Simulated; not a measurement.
# B16P16F: the cost of one run

Method: DFT PBE, scalar-relativistic, plane waves, PAW.

2 further runs of the same task are left out: 2 set aside as unsound or not needed.

## 1. The structure to begin with

Symmetry: P6_3mc, No. 186, hexagonal system. Conventional cell: a = 3.200 Å, b = 3.200 Å, c = 5.306 Å, α = 90.00°, β = 90.00°, γ = 120.00°. Around B (site symmetry 3m) lie 4 P at 1.96 to 1.99 Å. P (site symmetry 3m) is surrounded by 4 B at 1.96 to 1.99 Å.

As a file:

```cif
data_structure
_symmetry_space_group_name_H-M 'P 1'
_symmetry_Int_Tables_number 1
_cell_length_a 3.1997
_cell_length_b 3.1997
_cell_length_c 5.3056
_cell_angle_alpha 90.000
_cell_angle_beta 90.000
_cell_angle_gamma 120.000
_cell_volume 47.04
loop_
_atom_site_label
_atom_site_type_symbol
_atom_site_fract_x
_atom_site_fract_y
_atom_site_fract_z
_atom_site_occupancy
B1 B 0.66667 0.33333 0.50038 1
B2 B 0.33333 0.66667 0.00038 1
P1 P 0.66667 0.33333 0.87462 1
P2 P 0.33333 0.66667 0.37462 1
```

It goes back to an entry of the Materials Project, which need not be the stable form.

This cell was relaxed beforehand with the same method: volume 11.76 Å³/atom, gap on the mesh 1.08 eV.

## 2. Relaxing the first end

The supercell's rows are -1 1 -1; 1 -1 -1; -2 -2 1 in vectors of the relaxed cell. Atom 33 is the F that will move.

input.yaml reads:

```yaml
crystal:
  lattice:
    - [-4.7996152734, 2.7710591701, -5.3056159553]
    - [4.7996152734, -2.7710591701, -5.3056159553]
    - [-3.1997435155, -5.5421183402, 5.3056159553]
  atoms:
    - { symbol: B, position: [0.1664771092, 0.8331437758, 0.5] }
    - { symbol: B, position: [0.6664771092, 0.3331437758, 0.5] }
    - { symbol: B, position: [0.2914771092, 0.4581437758, 0.25] }
    - { symbol: B, position: [0.7914771092, 0.9581437758, 0.25] }
    - { symbol: B, position: [0.4164771092, 0.0831437758, 0.0] }
    - { symbol: B, position: [0.9164771092, 0.5831437758, 0.0] }
    - { symbol: B, position: [0.0414771092, 0.2081437758, 0.75] }
    - { symbol: B, position: [0.5414771092, 0.7081437758, 0.75] }
    - { symbol: B, position: [0.5831437758, 0.9164771092, 0.5] }
    - { symbol: B, position: [0.0831437758, 0.4164771092, 0.5] }
    - { symbol: B, position: [0.7081437758, 0.5414771092, 0.25] }
    - { symbol: B, position: [0.2081437758, 0.0414771092, 0.25] }
    - { symbol: B, position: [0.8331437758, 0.1664771092, 0.0] }
    - { symbol: B, position: [0.3331437758, 0.6664771092, 1.0] }
    - { symbol: B, position: [0.4581437758, 0.2914771092, 0.75] }
    - { symbol: B, position: [0.9581437758, 0.7914771092, 0.75] }
    - { symbol: P, position: [0.9793562242, 0.6460228908, 0.5] }
    - { symbol: P, position: [0.4793562242, 0.1460228908, 0.5] }
    - { symbol: P, position: [0.1043562242, 0.2710228908, 0.25] }
    - { symbol: P, position: [0.6043562242, 0.7710228908, 0.25] }
    - { symbol: P, position: [0.2293562242, 0.8960228908, 0.0] }
    - { symbol: P, position: [0.7293562242, 0.3960228908, 0.0] }
    - { symbol: P, position: [0.8543562242, 0.0210228908, 0.75] }
    - { symbol: P, position: [0.3543562242, 0.5210228908, 0.75] }
    - { symbol: P, position: [0.3960228908, 0.7293562242, 0.5] }
    - { symbol: P, position: [0.8960228908, 0.2293562242, 0.5] }
    - { symbol: P, position: [0.5210228908, 0.3543562242, 0.25] }
    - { symbol: P, position: [0.0210228908, 0.8543562242, 0.25] }
    - { symbol: P, position: [0.6460228908, 0.9793562242, 0.0] }
    - { symbol: P, position: [0.1460228908, 0.4793562242, 1.0] }
    - { symbol: P, position: [0.2710228908, 0.1043562242, 0.75] }
    - { symbol: P, position: [0.7710228908, 0.6043562242, 0.75] }
    - { symbol: F, position: [0.9266366628, 0.9527757274, 0.0226337182] }
total_charge: -1
basis:
  ecutwfc: 420
  xc_grid: 2
kpoints:
  mp_grid: { grid: [2, 2, 2], shift: [0.5, 0.5, 0.5] }
hamiltonian:
  xc: pbe
scf:
  occupations: { method: gaussian, width: 0.02 }
output:
  forces: true
  stress: false
  eigenvalues: true
  write_density: true
  write_potential: true
  elf: true
  volumetric_format: npy
relax:
  adjacent_minimum: "off"
  f_tol: 0.02
  max_steps: 60
```

Run with:

```console
$ dft run input.yaml --threads 4 --pin off --max-ram 10240MiB --backend cpu --events-out ev --progress --plain --runs-dir out
```

Q: Estimate wall time and peak memory on 4 threads of Intel Xeon at 2.80GHz (Skylake/Cascade Lake), shared host.

About 27 s, with a peak of 1.1 GiB.
